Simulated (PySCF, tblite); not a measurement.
**C5H7BNPS: geometry, infrared bands and NMR shifts**

What infrared bands and NMR shifts should C5H7BNPS (`N#C[BH2-][PH2+]c1ccsc1`) show?

The runs use tblite 0.8.0 and PySCF 2.14.0, with density-fitted response routines of our own; the level of theory stands in each step. All values are computed, except where a source is named. Atoms count from 0, in the outputs and in this text.

## Step 1: The starting structure

16 atoms, charge 0, multiplicity 1; geometry from: force field or distance geometry start.

Bonds of the start (Å): N0–C1 1.17, C1–B2 1.54, B2–P3 1.90, P3–C4 1.81, C4–C5 1.35, C5–C6 1.37, C6–S7 1.75, S7–C8 1.75, C8–C4 1.38, B2–H9 1.18, B2–H10 1.21, P3–H11 1.40, P3–H12 1.39, C5–H13 1.10, C6–H14 1.08, C8–H15 1.07.

## Step 2: Optimising the geometry with GFN2-xTB

Job settings and geometry (Å):

```
{"job": {"kind": "relax", "xc": "GFN2-xTB", "basis": "xTB"}, "charge": 0, "multiplicity": 1}
N     -2.803300    -1.921700     1.300900
C     -2.506900    -1.102300     0.525900
B     -2.053300    -0.021400    -0.476000
P     -0.796500     1.193900     0.269300
C      0.841300     0.450400     0.058500
C      1.074900    -0.874100     0.115800
C      2.376500    -1.246400    -0.081500
S      3.350100     0.186500    -0.360800
C      1.947300     1.224400    -0.204300
H     -1.480800    -0.567000    -1.358400
H     -3.022200     0.575700    -0.900200
H     -1.120300     1.332400     1.621600
H     -0.914700     2.363500    -0.478200
H      0.291800    -1.618000     0.315700
H      2.752800    -2.254000    -0.059100
H      2.055600     2.287000    -0.300500
```

Launch:

```
> OMP_NUM_THREADS=1 python probes_run.py task.json out
```

This one command runs all jobs of the session in turn.

Output:

```text
step      E/eV     max force
  0    -655.88674    4.082
  1    -656.03676    6.286
  2    -656.08016    4.722
  3    -656.29202    1.330
  4    -656.36243    0.728
  5    -656.44640    1.459
  6    -656.49235    0.814
  7    -656.51614    0.362
  8    -656.53443    0.523
  9    -656.54824    0.578
 10    -656.55907    0.403
 11    -656.56563    0.171
 12    -656.57008    0.282
 13    -656.57368    0.246
 14    -656.57666    0.157
 15    -656.57952    0.154
 16    -656.58245    0.170
 17    -656.58529    0.173
 18    -656.58810    0.166
 19    -656.59099    0.133
 20    -656.59397    0.194
 21    -656.59689    0.183
 22    -656.59948    0.104
 23    -656.60162    0.103
 24    -656.60380    0.173
 25    -656.60662    0.227
 26    -656.61002    0.210
 27    -656.61346    0.151
 28    -656.61656    0.138
 29    -656.61923    0.172
 30    -656.62143    0.163
 31    -656.62311    0.111
 32    -656.62446    0.093
 33    -656.62574    0.114
 34    -656.62699    0.142
 35    -656.62798    0.101
 36    -656.62861    0.060
 37    -656.62915    0.078
 38    -656.63001    0.134
 39    -656.63140    0.172
 40    -656.63306    0.152
 41    -656.63439    0.072
 42    -656.63520    0.170
 43    -656.63588    0.118
 44    -656.63667    0.122
 45    -656.63878    0.073
 46    -656.63962    0.075
 47    -656.64048    0.128
 48    -656.64109    0.156
 49    -656.64199    0.125
 50    -656.64295    0.079
 51    -656.64387    0.085
 52    -656.64470    0.120
 53    -656.64548    0.133
 54    -656.64613    0.075
 55    -656.64671    0.057
 56    -656.64721    0.064
 57    -656.64760    0.039
 58    -656.64793    0.050
 59    -656.64818    0.038
 60    -656.64842    0.043
 61    -656.64869    0.057
 62    -656.64905    0.055
 63    -656.64944    0.058
 64    -656.64980    0.037
 65    -656.65010    0.059
 66    -656.65040    0.074
 67    -656.65078    0.060
 68    -656.65113    0.044
 69    -656.65136    0.043
 70    -656.65152    0.045
 71    -656.65170    0.078
 72    -656.65193    0.062
 73    -656.65213    0.065
 74    -656.65226    0.023
 75    -656.65233    0.021
 76    -656.65241    0.036
 77    -656.65250    0.031
 78    -656.65257    0.027
 79    -656.65261    0.015
 80    -656.65264    0.013
 81    -656.65268    0.018
 82    -656.65273    0.023
 83    -656.65278    0.021
 84    -656.65281    0.016
 85    -656.65285    0.014
 86    -656.65290    0.022
 87    -656.65296    0.031
 88    -656.65303    0.031
 89    -656.65307    0.021
 90    -656.65309    0.010
 91    -656.65311    0.015
 92    -656.65313    0.018
 93    -656.65315    0.016
 94    -656.65317    0.016
 95    -656.65321    0.019
 96    -656.65325    0.021
 97    -656.65331    0.029
 98    -656.65338    0.030
 99    -656.65347    0.022
100    -656.65357    0.025
101    -656.65366    0.046
102    -656.65378    0.057
103    -656.65395    0.064
104    -656.65420    0.041
105    -656.65448    0.050
106    -656.65474    0.045
107    -656.65491    0.033
108    -656.65505    0.069
109    -656.65516    0.038
110    -656.65533    0.024
111    -656.65539    0.055
112    -656.65548    0.056
113    -656.65557    0.048
114    -656.65566    0.025
115    -656.65576    0.017
116    -656.65584    0.019
117    -656.65591    0.020
118    -656.65601    0.021
119    -656.65615    0.033
120    -656.65629    0.026
121    -656.65647    0.061
122    -656.65660    0.027
123    -656.65680    0.030
124    -656.65691    0.025
125    -656.65711    0.030
126    -656.65731    0.048
127    -656.65759    0.039
128    -656.65792    0.039
129    -656.65829    0.047
130    -656.65871    0.078
131    -656.65912    0.071
132    -656.65932    0.087
133    -656.65971    0.057
134    -656.65999    0.041
135    -656.66028    0.027
136    -656.66050    0.037
137    -656.66067    0.035
138    -656.66079    0.031
139    -656.66087    0.021
140    -656.66091    0.021
141    -656.66095    0.022
142    -656.66100    0.016
143    -656.66104    0.015
144    -656.66107    0.013
145    -656.66109    0.016
146    -656.66112    0.011
147    -656.66114    0.014
148    -656.66115    0.008
```

Hardware: 1 thread of Arm Neoverse N1, shared host.

Along the way: (not every step is listed)

```csv
step,energy from step 0 (eV),largest force (eV/Å)
0,0.0000,4.0819
1,-0.1500,6.2860
2,-0.1934,4.7221
3,-0.4053,1.3305
4,-0.4757,0.7285
5,-0.5597,1.4590
6,-0.6056,0.8141
7,-0.6294,0.3625
8,-0.6477,0.5229
21,-0.7101,0.1831
34,-0.7402,0.1425
47,-0.7537,0.1285
60,-0.7617,0.0426
73,-0.7654,0.0647
86,-0.7662,0.0222
99,-0.7667,0.0218
112,-0.7687,0.0559
125,-0.7704,0.0300
138,-0.7740,0.0310
143,-0.7743,0.0147
144,-0.7743,0.0128
145,-0.7743,0.0157
146,-0.7744,0.0107
147,-0.7744,0.0137
148,-0.7744,0.0081
```

Distances of close pairs at the start and the end, largest changes first:

| bond | before (Å) | after (Å) | change (Å) |
| --- | --- | --- | --- |
| C4–C5 | 1.346 | 1.423 | +0.077 |
| S7–C8 | 1.752 | 1.713 | -0.039 |
| C6–S7 | 1.755 | 1.721 | -0.034 |
| B2–H10 | 1.215 | 1.190 | -0.025 |
| C5–H13 | 1.098 | 1.076 | -0.023 |
| B2–P3 | 1.901 | 1.921 | +0.020 |
| N0–C1 | 1.166 | 1.149 | -0.017 |
| C5–C6 | 1.368 | 1.354 | -0.014 |

The final coordinates are the input of the step that follows.

## Step 3: Infrared spectrum with GFN2-xTB

Job settings and geometry (Å):

```
{"job": {"kind": "ir", "xc": "GFN2-xTB", "basis": "xTB"}, "charge": 0, "multiplicity": 1}
N     -2.135433    -2.210020     0.686635
C     -2.218804    -1.217743     0.112975
B     -2.302067     0.135199    -0.644534
P     -0.885240     1.101056     0.220609
C      0.770390     0.414738     0.081261
C      1.096981    -0.906412     0.497374
C      2.389999    -1.217579     0.245174
S      3.238957     0.075205    -0.509521
C      1.835076     1.055871    -0.486194
H     -2.007687     0.032261    -1.794113
H     -3.316891     0.717844    -0.429196
H     -1.002268     1.259150     1.596154
H     -0.633268     2.430388    -0.097261
H      0.386178    -1.576322     0.948509
H      2.907373    -2.132410     0.454166
H      1.869104     2.047717    -0.893448
```

Output:

```text
mode    cm-1     km/mol
  1      22.0      3.31
  2      72.6      3.91
  3      83.5      3.99
  4     111.5      8.45
  5     197.2      0.89
  6     221.9      2.71
  7     316.6      7.38
  8     337.6      3.11
  9     403.8      7.24
 10     405.3      0.51
 11     452.0      0.32
 12     542.5      0.32
 13     589.9      1.26
 14     619.5      2.83
 15     706.3      9.06
 16     739.1      4.81
 17     759.9     18.34
 18     794.6     24.73
 19     814.1      3.49
 20     820.0     38.18
 21     843.6     58.60
 22     845.2     34.59
 23     870.7      8.72
 24     890.2      3.25
 25     921.0     64.29
 26     981.4     78.48
 27    1076.6     28.56
 28    1078.0     40.38
 29    1094.8      3.89
 30    1149.5     27.53
 31    1160.7     10.73
 32    1334.8      7.62
 33    1434.3     75.08
 34    1520.7      5.37
 35    2308.4    166.53
 36    2320.9    176.50
 37    2343.7    141.41
 38    2448.2    101.38
 39    2459.0    135.43
 40    3127.5      0.91
 41    3151.5      1.54
 42    3169.6      0.85
```

Which atoms move in the most intense modes:

```
cm⁻¹  km/mol                               atoms
 921    64.3         H10 27 %, H9 20 %, H11 12 %
 981    78.5          B2 35 %, H9 32 %, H10 25 %
1434    75.1  C4 37 %, C8 27 %, C5 18 %, C6 15 %
2308   166.5                  H12 52 %, H11 45 %
2321   176.5                  H11 51 %, H12 45 %
2344   141.4                    C1 57 %, N0 41 %
2448   101.4                             H9 91 %
2459   135.4                            H10 90 %
```

## Step 4: Chemical shifts: PBE0/pcSseg-1

Settings changed since step 3:

```diff
@@ -1,2 +1,2 @@
-{"job": {"kind": "ir", "xc": "GFN2-xTB", "basis": "xTB"}, "charge": 0, "multiplicity": 1}
+{"job": {"kind": "nmr", "xc": "PBE0", "basis": "pcSseg-1"}, "charge": 0, "multiplicity": 1}
 N     -2.135433    -2.210020     0.686635
```

With the program's defaults for keys left out, this is: GIAO PBE0/pcSseg-1 NMR shielding, non-relativistic, gas phase.

Output:

```text
coarse grid: 15168 points
cycle   1  E = -1013.0767067445  dE =  1.520e+00  |g| = 4.862e-01  |ddm| = 3.978e+00
cycle   2  E = -1013.0144593727  dE =  6.225e-02  |g| = 7.292e-01  |ddm| = 1.340e+00
cycle   3  E = -1013.1377739526  dE = -1.233e-01  |g| = 1.894e-01  |ddm| = 7.650e-01
cycle   4  E = -1013.1459960470  dE = -8.222e-03  |g| = 5.078e-02  |ddm| = 1.780e-01
cycle   5  E = -1013.1464254034  dE = -4.294e-04  |g| = 2.550e-02  |ddm| = 6.569e-02
cycle   6  E = -1013.1466038784  dE = -1.785e-04  |g| = 5.283e-03  |ddm| = 3.406e-02
cycle   7  E = -1013.1466104508  dE = -6.572e-06  |g| = 1.785e-03  |ddm| = 6.399e-03
final grid: 139520 points
cycle   8  E = -1013.2020311237  dE = -3.140e-05  |g| = 9.942e-03  |ddm| = 3.678e-02
cycle   9  E = -1013.2020080088  dE =  2.311e-05  |g| = 1.370e-02  |ddm| = 2.332e-02
cycle  10  E = -1013.2020555801  dE = -4.757e-05  |g| = 1.771e-03  |ddm| = 1.517e-02
cycle  11  E = -1013.2020563678  dE = -7.876e-07  |g| = 5.822e-04  |ddm| = 2.108e-03
cycle  12  E = -1013.2020564390  dE = -7.129e-08  |g| = 1.726e-04  |ddm| = 5.039e-04
cycle  13  E = -1013.2020564444  dE = -5.313e-09  |g| = 7.919e-05  |ddm| = 2.056e-04
cycle  14  E = -1013.2020564458  dE = -1.460e-09  |g| = 2.108e-05  |ddm| = 8.053e-05
cycle  15  E = -1013.2020564459  dE = -1.191e-10  |g| = 3.763e-06  |ddm| = 2.680e-05
converged SCF energy = -1013.2020564459

GIAO shielding tensors (ppm)
atom      isotropic    diamagn.    paramagn.     s11        s22        s33       span
  0 N      -69.589     339.399    -408.988   -263.000   -235.647    289.880    552.881
  1 C       52.374     262.600    -210.227    -67.102    -63.055    287.278    354.380
  2 B      149.235     188.832     -39.597    144.502    150.415    152.786      8.285
  3 P      413.839     968.806    -554.967    361.998    393.363    486.155    124.157
  4 C       64.168     266.267    -202.099    -12.650     54.974    150.180    162.830
  5 C       49.215     251.920    -202.705    -37.832     33.637    151.838    189.670
  6 C       49.051     261.562    -212.510    -38.334     43.610    141.878    180.212
  7 S      251.123    1056.674    -805.550    102.470    244.274    406.626    304.156
  8 C       46.086     256.355    -210.269    -44.900     46.937    136.222    181.122
  9 H       29.915      27.941       1.974     26.929     29.043     33.774      6.845
 10 H       29.962      27.194       2.768     25.836     28.857     35.194      9.358
 11 H       26.110      30.192      -4.081     22.147     23.715     32.469     10.322
 12 H       26.369      30.180      -3.811     20.824     25.702     32.581     11.757
 13 H       23.007      34.497     -11.490     17.615     23.280     28.127     10.511
 14 H       24.178      31.222      -7.044     20.934     24.853     26.747      5.813
 15 H       24.300      31.966      -7.666     20.841     25.166     26.895      6.054
```

It took 81 s on 1 thread of Arm Neoverse N1, shared host; peak memory 0.9 GiB.

The references, computed at this level on geometries of the same kind, shield at (ppm): 1H TMS 31.72, 13C TMS 186.9, 15N NH3 267.7, 31P H3PO4 318.4, 11B BF3·OEt2 100.1, 33S CS2 504. Their shielding less the atom's gives the shift. The references are single molecules in the gas phase, so shifts against H2O, NH3 or PH3 are not on the usual liquid scales. Atoms listed in one row are averaged.

| atoms | environment | σ (ppm) | δ (ppm) | δ scaled to CDCl3 |
| --- | --- | --- | --- | --- |
| C8 | aromatic CH next to the ring sulfur | 46.1 | 140.8 | 131.1 |
| C6 | aromatic CH next to the ring sulfur | 49.1 | 137.9 | 128.2 |
| C5 | aromatic CH | 49.2 | 137.7 | 132.5 |
| C1 | nitrile carbon | 52.4 | 134.6 | 129.4 |
| C4 | substituted aromatic carbon | 64.2 | 122.8 | 117.9 |
| H13 | hydrogen on an aromatic CH | 23.01 | 8.71 | 8.32 |
| H14 | hydrogen on an aromatic CH next to the ring sulfur | 24.18 | 7.54 | 7.21 |
| H15 | hydrogen on an aromatic CH next to the ring sulfur | 24.30 | 7.42 | 7.10 |
| H11, H12 | hydrogen on a phosphorus bonded to C, B | 26.24 | 5.48 | – |
| H9, H10 | hydrogen on a boron bonded to C, P | 29.94 | 1.78 | – |
| N0 | nitrile nitrogen | -69.6 | 337.3 | – |
| B2 | boron bonded to C, P, 2 H | 149.2 | -49.2 | – |
| P3 | phosphorus bonded to C, B, 2 H | 413.8 | -95.5 | – |
| S7 | aromatic ring sulfur | 251 | 253 | – |

The scaled column applies a straight-line fit of computed shieldings to shifts measured in CDCl3, with any fitted terms for Cl, Br or S neighbours (root-mean-square error 0.16 ppm for H, 1.9 ppm for C).

The run also stored atomic charges by several schemes (e):

| atoms | Mulliken | IAO | Hirshfeld | ESP fit |
| --- | --- | --- | --- | --- |
| N0 | -0.29 | -0.28 | -0.25 | -0.52 |
| C1 | -0.08 | 0.05 | 0.00 | 0.34 |
| B2 | -0.10 | -0.52 | -0.08 | -0.21 |
| P3 | 0.38 | 0.78 | 0.35 | 0.42 |
| C4 | -0.41 | -0.26 | -0.07 | -0.07 |
| C5 | 0.03 | -0.17 | -0.06 | -0.17 |
| C6 | -0.26 | -0.31 | -0.07 | -0.22 |
| S7 | 0.29 | 0.38 | 0.14 | 0.12 |
| C8 | -0.24 | -0.31 | -0.08 | -0.30 |

Mayer bond orders: N0–C1 2.90, C1–B2 0.86, B2–P3 0.77, P3–C4 0.94, C4–C5 1.24, C5–C6 1.61, C6–S7 1.18, S7–C8 1.21, C8–C4 1.54.

Ring of atoms C4, C5, C6, S7, C8: NICS(0) -12.7, NICS(1) -11.6, NICS(1)zz -27.6 ppm.

The fields below are evaluated on a grid from the run's orbitals.

Frontier orbitals at PBE0/pcSseg-1, with the share of their density that lies nearest to each atom:

```
orbital  energy (eV)                                   lies on
   HOMO        -7.73  C6, C8 about 29 % each; C5 14 %; C4 10 %
   LUMO        -1.32  C8 26 %; S7 21 %; C4, C6 about 15 % each
```

ELF in a plane through or near 8 of the atoms.

Values, 10 rows by 14 columns:
```
0.00 0.00 0.00 0.00 0.00 0.00 0.00 0.00 0.00 0.00 0.00 0.00 0.00 0.00
0.00 0.00 0.00 0.00 0.00 0.00 0.00 0.00 0.00 0.00 0.00 0.00 0.00 0.00
0.00 0.00 0.00 0.00 0.48 0.99 0.29 0.67 0.97 0.13 0.00 0.00 0.00 0.00
0.00 0.05 0.50 0.36 0.43 0.88 0.23 0.56 0.90 0.20 0.04 0.21 0.01 0.00
0.00 0.40 0.94 0.32 0.84 0.54 0.54 0.75 0.25 0.81 0.92 1.00 0.67 0.00
0.00 0.06 0.38 0.74 0.71 0.43 0.90 0.16 0.32 0.44 0.61 0.91 0.34 0.00
0.00 0.00 0.09 0.92 0.27 0.77 0.81 0.04 0.63 0.45 0.65 0.04 0.00 0.00
0.00 0.00 0.42 0.99 0.66 0.02 0.54 0.05 0.74 0.22 0.56 0.13 0.00 0.00
0.00 0.00 0.00 0.01 0.00 0.00 0.00 0.12 0.81 0.89 0.46 0.01 0.00 0.00
0.00 0.00 0.00 0.00 0.00 0.00 0.00 0.00 0.02 0.05 0.00 0.00 0.00 0.00
```
The map spans 12.0 Å across and 10.3 Å up, centred on the molecule. Atoms in the plane (x, y in Å): N0 (1.9, -2.5), C1 (2.1, -1.4), C4 (-0.7, 0.5), C6 (-2.5, -1.0), C8 (-1.7, 1.3), H10 (3.4, 0.4), H14 (-3.1, -1.8), H15 (-1.6, 2.4).

On the surface of density 0.002 e/bohr³ the electrostatic potential runs from -2.05 V near N0 to 1.82 V near H15.

## Step 5: Results

```
                                   quantity                                  value
  strongest single infrared mode (GFN2-xTB)                  2321 cm⁻¹, 176 km/mol
               zero-point energy (GFN2-xTB)                          65.1 kcal/mol
     13C shifts against TMS (PBE0/pcSseg-1)  140.8, 137.9, 137.7, 134.6, 122.8 ppm
      1H shifts against TMS (PBE0/pcSseg-1)       8.71, 7.54, 7.42, 5.48, 1.78 ppm
     15N shifts against NH3 (PBE0/pcSseg-1)                              337.3 ppm
11B shifts against BF3·OEt2 (PBE0/pcSseg-1)                              -49.2 ppm
   31P shifts against H3PO4 (PBE0/pcSseg-1)                              -95.5 ppm
     33S shifts against CS2 (PBE0/pcSseg-1)                                253 ppm
      surface potential, least and greatest                     -2.05 V and 1.82 V
```

In words: Relaxing lowered the energy by 0.774 eV in 148 steps; the bonded pair that moved most is C4–C5, from 1.346 to 1.423 Å. No mode is imaginary among the 42: a minimum at this level. The strongest single mode, at 2321 cm⁻¹, moves mainly H11 and H12. GFN2-xTB is a fitted tight-binding method: band positions and strengths are rough. Its intensities can rank the bands wrongly. At PBE0/pcSseg-1: The widest tensor belongs to N0: span 553 ppm, with a paramagnetic part of -409 ppm. NICS(1)zz of -28 ppm above the planar ring from C4 marks a diatropic (aromatic) ring current. By nearest atom (PBE0/pcSseg-1), the HOMO sits on C6, C8 about 29 % each; C5 14 % and the LUMO on C8 26 %; S7 21 %.
